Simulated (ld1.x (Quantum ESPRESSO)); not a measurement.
# Bismuth: generating and testing a TM potential

Do these settings give a usable potential? It is generated, then checked for transferability, scattering, ghosts and hardness.

Method: ld1.x (Quantum ESPRESSO) 7.5, PBE, scalar-relativistic.

**1. The atom and the settings**

Typed settings, in words:

- element: bismuth (Bi, Z = 83)
- type: norm-conserving Troullier–Martins (Kleinman–Bylander form)
- frozen core: [Xe] 4f14 5d10
- valence charge: 5
- reference configuration: 6s2 6p3
- partial waves: 6s (bound): rc 1.55 bohr; 6d channel at 0.35 Ry: rc 2.30 bohr; 6p (bound): rc 2.40 bohr
- local potential: the p channel
- core correction: not asked for

The nodes and maxima of the atom's own shells, from an earlier all-electron run, set the scale for the radii.

All-electron outer shells of the reference configuration (PBE, scalar-relativistic, ld1.x):

```tsv
shell	level (eV)	outermost node (bohr)	outermost maximum (bohr)
5p	-95.86	0.48	0.86
5d	-27.08	0.51	1.03
6s	-14.48	0.98	1.88
6p	-4.57	1.14	2.44
```

**2. Generating the potential**

Bi.in

```
 &input
   title='Bi', zed=83., rel=1, dft='PBE', iswitch=3,
   config='[Xe] 4f14 5d10 6s2 6p3 6d-2',
   nld=3, rlderiv=2.60, eminld=-3.0, emaxld=5.0, deld=0.02
 /
 &inputp
   pseudotype=2, tm=.true., lloc=1,
   nlcc=.false.,
   file_pseudopw='Bi.UPF', file_wfcaegen='ae.wfc', file_wfcncgen='nc.wfc', file_beta='beta', file_chi='chi'
 /
3
6S  1  0   2.00   0.00  1.55  1.55  0.0
6D  3  2  -2.00   0.35  2.30  2.30  0.0
6P  2  1   3.00   0.00  2.40  2.40  0.0
 &test
   configts(1)='6s2 6p3'
 /
```

Run with:

```console
ld1.x < Bi.in > Bi.out
```

Output in Bi.out (without the banner and most projector matrices):

```text
     Program LD1 v.7.5
     --------------------------- All-electron run ----------------------------

     Bi
     scalar relativistic calculation

     atomic number is 83.00
     dft =PBE   lsd =0 sic =0 latt =0  beta=0.20 tr2=1.0E-14
     Exchange-correlation= PBE
                           (   1   4   3   4   0   0   0)
     mesh =1283 r(mesh) = 100.09897 a.u. xmin = -7.00 dx = 0.01250
     1 Ry =  13.60569312 eV, c = 137.03599908

     n l     nl                  e(Ry)          e(Ha)          e(eV)
     1 0     1S 1( 2.00)     -6665.5073     -3332.7537    -90688.8472
     2 0     2S 1( 2.00)     -1197.5885      -598.7943    -16294.0217
     2 1     2P 1( 6.00)     -1024.1629      -512.0815    -13934.4465
     3 0     3S 1( 2.00)      -289.0843      -144.5421     -3933.1922
     3 1     3P 1( 6.00)      -239.5522      -119.7761     -3259.2741
     4 0     4S 1( 2.00)       -66.3549       -33.1775      -902.8047
     4 1     4P 1( 6.00)       -50.1307       -25.0653      -682.0624
     3 2     3D 1(10.00)      -189.8837       -94.9419     -2583.5000
     5 0     5S 1( 2.00)       -11.5973        -5.7987      -157.7897
     5 1     5P 1( 6.00)        -7.0454        -3.5227       -95.8579
     4 2     4D 1(10.00)       -31.6089       -15.8044      -430.0605
     4 3     4F 1(14.00)       -11.2154        -5.6077      -152.5933
     5 2     5D 1(10.00)        -1.9905        -0.9953       -27.0822
     6 0     6S 1( 2.00)        -1.0640        -0.5320       -14.4766
     6 1     6P 1( 3.00)        -0.3359        -0.1680        -4.5707

     final scf error:  3.7E-15 reached in  29 iterations

     Etot =  -43061.551493 Ry,  -21530.775746 Ha, -585882.255012 eV

     Ekin =   48864.622193 Ry,   24432.311096 Ha,  664837.054127 eV
     Encl = -107661.855134 Ry,  -53830.927567 Ha,-1464814.162009 eV
     Eh   =   16524.784288 Ry,    8262.392144 Ha,  224831.143949 eV
     Exc  =    -789.102840 Ry,    -394.551420 Ha,  -10736.291080 eV

     normalization and overlap integrals

     s(1S/1S) =  1.000000  <r> =   0.0158  <r2> =    0.0003  r(max) =   0.0096
     s(2S/2S) =  1.000000  <r> =   0.0665  <r2> =    0.0052  r(max) =   0.0561
     s(2P/2P) =  1.000000  <r> =   0.0605  <r2> =    0.0045  r(max) =   0.0471
     s(3S/3S) =  1.000000  <r> =   0.1716  <r2> =    0.0337  r(max) =   0.1582
     s(3P/3P) =  1.000000  <r> =   0.1737  <r2> =    0.0350  r(max) =   0.1582
     s(4S/4S) =  1.000000  <r> =   0.3770  <r2> =    0.1603  r(max) =   0.3565
     s(4P/4P) =  1.000000  <r> =   0.4026  <r2> =    0.1841  r(max) =   0.3748
     s(3D/3D) =  1.000000  <r> =   0.1575  <r2> =    0.0290  r(max) =   0.1295
     s(5S/5S) =  1.000000  <r> =   0.8309  <r2> =    0.7730  r(max) =   0.7739
     s(5P/5P) =  1.000000  <r> =   0.9481  <r2> =    1.0130  r(max) =   0.8553
     s(4D/4D) =  1.000000  <r> =   0.4225  <r2> =    0.2059  r(max) =   0.3795
     s(4F/4F) =  1.000000  <r> =   0.4410  <r2> =    0.2322  r(max) =   0.3434
     s(5D/5D) =  1.000000  <r> =   1.2346  <r2> =    1.7660  r(max) =   1.0316
     s(6S/6S) =  1.000000  <r> =   2.1725  <r2> =    5.3476  r(max) =   1.8798
     s(6P/6P) =  1.000000  <r> =   3.0603  <r2> =   10.8777  r(max) =   2.4441

     ------------------------ End of All-electron run ------------------------

     --------------------- Generating NC pseudopotential ---------------------

      Generating local pot.: lloc=1, matching radius rcloc =   2.4000

      Wfc   6S  rcut= 1.539  Using Troullier-Martins method

      Wfc   6D  rcut= 2.296  Using Troullier-Martins method

     ------------------- End of pseudopotential generation -------------------

     [... the all-electron block is printed once more ...]


     Computing logarithmic derivative in   2.58553
     Computing logarithmic derivative in   2.58553
     Computing the partial wave expansion
     R is outside the sphere for l=    0 j= 0.00
       no projector for channel:   1
     R is outside the sphere for l=    2 j= 0.00

     ---------------------- Testing the pseudopotential ----------------------

     Bi
     scalar relativistic calculation

     atomic number is 83.00   valence charge is  5.00
     dft =PBE   lsd =0 sic =0 latt =0  beta=0.20 tr2=1.0E-14
     mesh =1283 r(mesh) = 100.09897 xmin = -7.00 dx = 0.01250

     n l     nl             e AE (Ry)        e PS (Ry)    De AE-PS (Ry)
     1 0     6S   1( 2.00)       -1.06401       -1.06401       -0.00001
     2 1     6P   1( 3.00)       -0.33594       -0.33594        0.00000

     eps = 1.3E-16  iter = 11

     Etot =  -43061.551493 Ry,  -21530.775746 Ha, -585882.255012 eV
     Etotps =   -10.797959 Ry,      -5.398979 Ha,    -146.913713 eV

     Ekin =       3.211051 Ry,       1.605526 Ha,      43.688579 eV
     Encl =     -19.033313 Ry,      -9.516656 Ha,    -258.961414 eV
     Ehrt =       8.373458 Ry,       4.186729 Ha,     113.926705 eV
     Ecxc =      -2.446297 Ry,      -1.223148 Ha,     -33.283564 eV
     Epseu=      -0.902859 Ry,      -0.451429 Ha,     -12.284020 eV

     ---------------------- End of pseudopotential test ----------------------
```

Run time: 1.7 s. Hardware: 1 thread of Neoverse-V2, shared host. (Generation and the later configuration tests together.)

Partial waves on a coarse radial grid (AE all-electron, PS pseudo):

| r (bohr) | 6s AE | 6s PS |
| --- | --- | --- |
| 0.120 | -0.1834 | 0.0652 |
| 0.240 | 0.1856 | 0.1233 |
| 0.360 | 0.1832 | 0.1685 |
| 0.480 | -0.1485 | 0.1985 |
| 0.600 | -0.3703 | 0.2160 |
| 0.720 | -0.3842 | 0.2284 |
| 0.840 | -0.2487 | 0.2455 |
| 0.960 | -0.0440 | 0.2778 |
| 1.080 | 0.1715 | 0.3346 |
| 1.200 | 0.3646 | 0.4214 |
| 1.320 | 0.5210 | 0.5309 |
| 1.440 | 0.6376 | 0.6379 |
| 1.560 | 0.7173 | 0.7173 |
| 1.680 | 0.7652 | 0.7652 |
| 1.800 | 0.7870 | 0.7870 |
| 1.920 | 0.7886 | 0.7886 |
| 2.040 | 0.7747 | 0.7747 |
| 2.160 | 0.7495 | 0.7495 |
| 2.280 | 0.7164 | 0.7164 |
| 2.400 | 0.6781 | 0.6781 |
| 2.520 | 0.6367 | 0.6367 |
| 2.640 | 0.5939 | 0.5939 |
| 2.760 | 0.5508 | 0.5508 |
| 2.880 | 0.5083 | 0.5083 |
| 3.000 | 0.4672 | 0.4672 |
| 3.120 | 0.4279 | 0.4279 |

**3. Transferability test**

Bi.test.in

```
 &input
   title='Bi', zed=83., rel=1, dft='PBE', iswitch=2,
   config='[Xe] 4f14 5d10 6s2 6p3 6d-2'
 /
 &test
   file_pseudo='Bi.UPF', nconf=8,
   configts(1)='6s2 6p3',
   configts(2)='6s2 6p2',
   configts(3)='6s2 6p1',
   configts(4)='6s2 6p0',
   configts(5)='6s0 6p5',
   configts(6)='6s1 6p3',
   configts(7)='6s1 6p0',
   configts(8)='6s1 6p4'
 /
```

Run with:

```console
ld1.x < Bi.test.in > Bi.test.out
```

Bi.test.out, the pseudopotential blocks:

```text
     ---------------------- Testing the pseudopotential ----------------------

     Bi
     scalar relativistic calculation

     atomic number is 83.00   valence charge is  5.00
     dft =PBE   lsd =0 sic =0 latt =0  beta=0.20 tr2=1.0E-14
     mesh =1283 r(mesh) = 100.09897 xmin = -7.00 dx = 0.01250

     n l     nl             e AE (Ry)        e PS (Ry)    De AE-PS (Ry)
     1 0     6S   1( 2.00)       -1.06401       -1.06401       -0.00001
     2 1     6P   1( 3.00)       -0.33594       -0.33594        0.00000

     eps = 1.3E-16  iter = 11

     Etot =  -43061.551493 Ry,  -21530.775746 Ha, -585882.255013 eV
     Etotps =   -10.797959 Ry,      -5.398979 Ha,    -146.913713 eV

     Ekin =       3.211051 Ry,       1.605526 Ha,      43.688580 eV
     Encl =     -19.033313 Ry,      -9.516656 Ha,    -258.961414 eV
     Ehrt =       8.373458 Ry,       4.186729 Ha,     113.926705 eV
     Ecxc =      -2.446297 Ry,      -1.223148 Ha,     -33.283564 eV
     Epseu=      -0.902859 Ry,      -0.451429 Ha,     -12.284020 eV

     ---------------------- End of pseudopotential test ----------------------

     ---------------------- Testing the pseudopotential ----------------------

     Bi
     scalar relativistic calculation

     atomic number is 83.00   valence charge is  5.00
     dft =PBE   lsd =0 sic =0 latt =0  beta=0.20 tr2=1.0E-14
     mesh =1283 r(mesh) = 100.09897 xmin = -7.00 dx = 0.01250

     n l     nl             e AE (Ry)        e PS (Ry)    De AE-PS (Ry)
     1 0     6S   1( 2.00)       -1.62502       -1.62637        0.00135
     2 1     6P   1( 2.00)       -0.84073       -0.84040       -0.00033

     eps = 9.5E-15  iter = 12

     Etot =  -43060.969920 Ry,  -21530.484960 Ha, -585874.342311 eV
     Etotps =   -10.216260 Ry,      -5.108130 Ha,    -138.999292 eV
     dEtot_ae =       0.581573 Ry
     dEtot_ps =       0.581699 Ry,   Delta E=      -0.000126 Ry

     Ekin =       2.882522 Ry,       1.441261 Ha,      39.218714 eV
     Encl =     -16.010387 Ry,      -8.005194 Ha,    -217.832416 eV
     Ehrt =       5.862340 Ry,       2.931170 Ha,      79.761204 eV
     Ecxc =      -2.007342 Ry,      -1.003671 Ha,     -27.311284 eV
     Epseu=      -0.943392 Ry,      -0.471696 Ha,     -12.835509 eV

     ---------------------- End of pseudopotential test ----------------------

     ---------------------- Testing the pseudopotential ----------------------

     Bi
     scalar relativistic calculation

     atomic number is 83.00   valence charge is  5.00
     dft =PBE   lsd =0 sic =0 latt =0  beta=0.20 tr2=1.0E-14
     mesh =1283 r(mesh) = 100.09897 xmin = -7.00 dx = 0.01250

     n l     nl             e AE (Ry)        e PS (Ry)    De AE-PS (Ry)
     1 0     6S   1( 2.00)       -2.25679       -2.25980        0.00301
     2 1     6P   1( 1.00)       -1.41074       -1.40836       -0.00238

     eps = 5.1E-15  iter = 10

     Etot =  -43059.849300 Ry,  -21529.924650 Ha, -585859.095501 eV
     Etotps =    -9.096124 Ry,      -4.548062 Ha,    -123.759076 eV
     dEtot_ae =       1.702193 Ry
     dEtot_ps =       1.701834 Ry,   Delta E=       0.000358 Ry

     Ekin =       2.341276 Ry,       1.170638 Ha,      31.854685 eV
     Encl =     -12.528688 Ry,      -6.264344 Ha,    -170.461479 eV
     Ehrt =       3.601459 Ry,       1.800729 Ha,      49.000340 eV
     Ecxc =      -1.514620 Ry,      -0.757310 Ha,     -20.607461 eV
     Epseu=      -0.995551 Ry,      -0.497775 Ha,     -13.545160 eV

     ---------------------- End of pseudopotential test ----------------------

     ---------------------- Testing the pseudopotential ----------------------

     Bi
     scalar relativistic calculation

     atomic number is 83.00   valence charge is  5.00
     dft =PBE   lsd =0 sic =0 latt =0  beta=0.20 tr2=1.0E-14
     mesh =1283 r(mesh) = 100.09897 xmin = -7.00 dx = 0.01250

     n l     nl             e AE (Ry)        e PS (Ry)    De AE-PS (Ry)
     1 0     6S   1( 2.00)       -2.93979       -2.93903       -0.00076
     2 1     6P   1( 0.00)       -2.02934       -2.01583       -0.01352  !

     eps = 2.8E-16  iter =  9

     Etot =  -43058.133641 Ry,  -21529.066820 Ha, -585835.752762 eV
     Etotps =    -7.386271 Ry,      -3.693135 Ha,    -100.495330 eV
     dEtot_ae =       3.417852 Ry
     dEtot_ps =       3.411688 Ry,   Delta E=       0.006164 Ry

     Ekin =       1.598162 Ry,       0.799081 Ha,      21.744099 eV
     Encl =      -8.711743 Ry,      -4.355871 Ha,    -118.529300 eV
     Ehrt =       1.793871 Ry,       0.896935 Ha,      24.406857 eV
     Ecxc =      -1.010810 Ry,      -0.505405 Ha,     -13.752766 eV
     Epseu=      -1.055751 Ry,      -0.527875 Ha,     -14.364221 eV

     ---------------------- End of pseudopotential test ----------------------

     ---------------------- Testing the pseudopotential ----------------------

     Bi
     scalar relativistic calculation

     atomic number is 83.00   valence charge is  5.00
     dft =PBE   lsd =0 sic =0 latt =0  beta=0.20 tr2=1.0E-14
     mesh =1283 r(mesh) = 100.09897 xmin = -7.00 dx = 0.01250

     n l     nl             e AE (Ry)        e PS (Ry)    De AE-PS (Ry)
     1 0     6S   1( 0.00)       -1.20873       -1.20003       -0.00870  !
     2 1     6P   1( 5.00)       -0.43113       -0.43159        0.00046

     eps = 4.7E-15  iter = 15

     Etot =  -43060.044661 Ry,  -21530.022330 Ha, -585861.753514 eV
     Etotps =    -9.298104 Ry,      -4.649052 Ha,    -126.507153 eV
     dEtot_ae =       1.506832 Ry
     dEtot_ps =       1.499854 Ry,   Delta E=       0.006978 Ry

     Ekin =       3.507300 Ry,       1.753650 Ha,      47.719241 eV
     Encl =     -18.303155 Ry,      -9.151577 Ha,    -249.027104 eV
     Ehrt =       7.815474 Ry,       3.907737 Ha,     106.334940 eV
     Ecxc =      -2.317723 Ry,      -1.158862 Ha,     -31.534231 eV

     ---------------------- End of pseudopotential test ----------------------

     ---------------------- Testing the pseudopotential ----------------------

     Bi
     scalar relativistic calculation

     atomic number is 83.00   valence charge is  5.00
     dft =PBE   lsd =0 sic =0 latt =0  beta=0.20 tr2=1.0E-14
     mesh =1283 r(mesh) = 100.09897 xmin = -7.00 dx = 0.01250

     n l     nl             e AE (Ry)        e PS (Ry)    De AE-PS (Ry)
     1 0     6S   1( 1.00)       -1.70451       -1.70364       -0.00087
     2 1     6P   1( 3.00)       -0.89849       -0.89973        0.00124

     eps = 9.4E-15  iter =  9

     Etot =  -43060.174780 Ry,  -21530.087390 Ha, -585863.523873 eV
     Etotps =    -9.420948 Ry,      -4.710474 Ha,    -128.178532 eV
     dEtot_ae =       1.376713 Ry
     dEtot_ps =       1.377010 Ry,   Delta E=      -0.000297 Ry

     Ekin =       3.020502 Ry,       1.510251 Ha,      41.096022 eV
     Encl =     -15.621285 Ry,      -7.810643 Ha,    -212.538417 eV
     Ehrt =       5.573276 Ry,       2.786638 Ha,      75.828285 eV
     Ecxc =      -1.916739 Ry,      -0.958369 Ha,     -26.078561 eV
     Epseu=      -0.476702 Ry,      -0.238351 Ha,      -6.485861 eV

     ---------------------- End of pseudopotential test ----------------------

     ---------------------- Testing the pseudopotential ----------------------

     Bi
     scalar relativistic calculation

     atomic number is 83.00   valence charge is  5.00
     dft =PBE   lsd =0 sic =0 latt =0  beta=0.20 tr2=1.0E-14
     mesh =1283 r(mesh) = 100.09897 xmin = -7.00 dx = 0.01250

     n l     nl             e AE (Ry)        e PS (Ry)    De AE-PS (Ry)
     1 0     6S   1( 1.00)       -3.74284       -3.71473       -0.02811  !
     2 1     6P   1( 0.00)       -2.75312       -2.71258       -0.04054  !

     eps = 5.2E-16  iter = 14

     Etot =  -43054.796417 Ry,  -21527.398209 Ha, -585790.347524 eV
     Etotps =    -4.058168 Ry,      -2.029084 Ha,     -55.214182 eV
     dEtot_ae =       6.755076 Ry
     dEtot_ps =       6.739791 Ry,   Delta E=       0.015285 Ry

     Ekin =       0.848371 Ry,       0.424185 Ha,      11.542671 eV
     Encl =      -4.383881 Ry,      -2.191941 Ha,     -59.645741 eV
     Ehrt =       0.462963 Ry,       0.231481 Ha,       6.298932 eV
     Ecxc =      -0.428408 Ry,      -0.214204 Ha,      -5.828793 eV
     Epseu=      -0.557212 Ry,      -0.278606 Ha,      -7.581251 eV

     ---------------------- End of pseudopotential test ----------------------

     ---------------------- Testing the pseudopotential ----------------------

     Bi
     scalar relativistic calculation

     atomic number is 83.00   valence charge is  5.00
     dft =PBE   lsd =0 sic =0 latt =0  beta=0.20 tr2=1.0E-14
     mesh =1283 r(mesh) = 100.09897 xmin = -7.00 dx = 0.01250

     n l     nl             e AE (Ry)        e PS (Ry)    De AE-PS (Ry)
     1 0     6S   1( 1.00)       -1.13925       -1.13734       -0.00191
     2 1     6P   1( 4.00)       -0.38533       -0.38598        0.00065

     eps = 2.0E-15  iter = 11

     Etot =  -43060.810449 Ry,  -21530.405225 Ha, -585872.172598 eV
     Etotps =   -10.057806 Ry,      -5.028903 Ha,    -136.843422 eV
     dEtot_ae =       0.741044 Ry
     dEtot_ps =       0.740153 Ry,   Delta E=       0.000891 Ry

     Ekin =       3.346396 Ry,       1.673198 Ha,      45.530042 eV
     Encl =     -18.644573 Ry,      -9.322286 Ha,    -253.672333 eV
     Ehrt =       8.066395 Ry,       4.033197 Ha,     109.748890 eV
     Ecxc =      -2.367398 Ry,      -1.183699 Ha,     -32.210084 eV
     Epseu=      -0.458627 Ry,      -0.229313 Ha,      -6.239937 eV

     ---------------------- End of pseudopotential test ----------------------
```

Energies count from the reference configuration 6s2 6p3; the error is all-electron less pseudo. The frozen-core shift comes from a second all-electron run, not shown, with the core orbitals held at their reference shape; it is that run's ΔE less the relaxed one.

```tsv
valence configuration	charge	ΔE all-electron (eV)	error AE − PS (meV)	frozen-core shift (meV)
6s2 6p2	+1	7.913	-1.7	+15
6s2 6p1	+2	23.160	+4.9	+92
6s2 6p0	+3	46.502	+84	+309
6s0 6p5	0	20.501	+95	+115
6s1 6p3	+1	18.731	-4.0	+75
6s1 6p0	+4	91.907	+208	+1045
6s1 6p4	0	10.082	+12	+30
```

**4. Scattering by logarithmic derivatives**

Taken from the files of the generation run. The phase is arctan(r·u′/u) with u = r·R, unwrapped, with energies in Ry. A pole is an energy at which the radial function vanishes at the test radius. The pseudo phase is shifted by a multiple of π to meet the all-electron one at the reference energy. Levels narrower than the energy grid can be missing from the poles. The last column is the largest difference on the grid between −1 and +1 Ry.

```tsv
channel	radius (bohr)	reference (Ry)	poles AE	poles PS	window around the reference with phases within 0.05 rad (Ry)	largest difference near zero (rad)
s	2.59	-1.06	0.15	0.12	below 1.8	0.013
p	2.59	-0.34	1.95	1.83	below 3.4	0.007
d	2.59	0.35	-1.87, 4.82	3.71	-1.3 to 1.0	0.023
```

Phases (rad) along the scan:

| E (Ry) | d AE | d PS | s AE | s PS |
| --- | --- | --- | --- | --- |
| -3.00 | 1.312 | -1.752 | 1.242 | 1.240 |
| -2.52 | 1.235 | -1.769 | 1.159 | 1.156 |
| -2.04 | -0.918 | -1.788 | 0.974 | 0.971 |
| -1.56 | -1.730 | -1.812 | 0.339 | 0.334 |
| -1.08 | -1.809 | -1.843 | -0.955 | -0.955 |
| -0.60 | -1.870 | -1.885 | -1.375 | -1.376 |
| -0.12 | -1.945 | -1.950 | -1.521 | -1.525 |
| 0.36 | -2.064 | -2.064 | -1.601 | -1.608 |
| 0.84 | -2.296 | -2.314 | -1.657 | -1.670 |
| 1.32 | -2.853 | -3.019 | -1.707 | -1.730 |
| 1.80 | -3.748 | -4.011 | -1.760 | -1.805 |
| 2.28 | -4.237 | -4.406 | -1.825 | -1.927 |
| 2.76 | -4.443 | -4.567 | -1.920 | -2.216 |
| 3.24 | -4.551 | -4.654 | -2.089 | -3.247 |
| 3.72 | -4.618 | -4.713 | -2.473 | -4.212 |
| 4.20 | -4.666 | -4.759 | -3.343 | -4.480 |
| 4.68 | -4.703 | -4.800 | -4.048 | -4.593 |

**5. Plane-wave convergence, by spherical Bessel functions**

This step uses the generator's waves and projectors in a separate script. Basis: spherical Bessel functions vanishing at 20 bohr, q² up to the cutoff; potential fixed at the reference.

All-electron valence levels (Ry): 6s -1.0640, 6p -0.3359. The lowest levels of each channel (Ry) by cutoff; the last column sums, over occupied levels, occupation times the distance from the level at 400 Ry. A positive value at high cutoff is not a bound level.

| cutoff (Ry) | s #1 | d #1 | p #1 | f #1 | Σ f·Δε (mRy) |
| --- | --- | --- | --- | --- | --- |
| 8 | -0.9604 | 0.0383 | -0.3262 | 0.1073 | 236.5 |
| 18 | -0.9965 | 0.0130 | -0.3354 | 0.1073 | 136.7 |
| 35 | -1.0562 | -2.5046 | -0.3359 | 0.1073 | 15.7 |
| 50 | -1.0594 | -4.4752 | -0.3359 | 0.1073 | 9.1 |
| 55 | -1.0610 | -4.7488 | -0.3359 | 0.1073 | 6.1 |
| 90 | -1.0630 | -5.0927 | -0.3359 | 0.1073 | 1.9 |
| 110 | -1.0636 | -5.0928 | -0.3359 | 0.1073 | 0.9 |
| 140 | -1.0638 | -5.0933 | -0.3359 | 0.1073 | 0.5 |
| 400 | -1.0640 | -5.0945 | -0.3359 | 0.1073 | 0.0 |

The sum stays within 10 mRy from 50 Ry and within 1 mRy from 110 Ry. The sum leaves out empty levels, which can need more. Ghost test: ghost state, bound below the all-electron valence or empty levels of the same l: d at -69.3 eV.

**6. Outcome**

| quantity | value |
| --- | --- |
| cutoffs for 10 and 1 mRy, occupied levels | 50 Ry and 110 Ry |
| bound ghosts | d at -69.31 eV |
| largest test error (AE − PS) | +208 meV, for 6s1 6p0 |
| largest phase difference near zero energy, channels read | 0.023 rad |

It has a bound ghost (d), a state that the atom doesn't have, and that rules the file out. By total energies transferability is fair for so large an energy: the largest error is 208 meV on 91.9 eV, for 6s1 6p0. That test lies far up in energy; among those under 40 eV, nearer to bonding, the largest error is 95 meV. The potential is of middling hardness: the looser tolerance needs 50 Ry. The slowest occupied level is 6s: taken alone it needs 90 Ry to come within 1 mRy, against 15 Ry for 6p. Near zero energy the phases of the channels with partial waves agree within 0.023 rad.
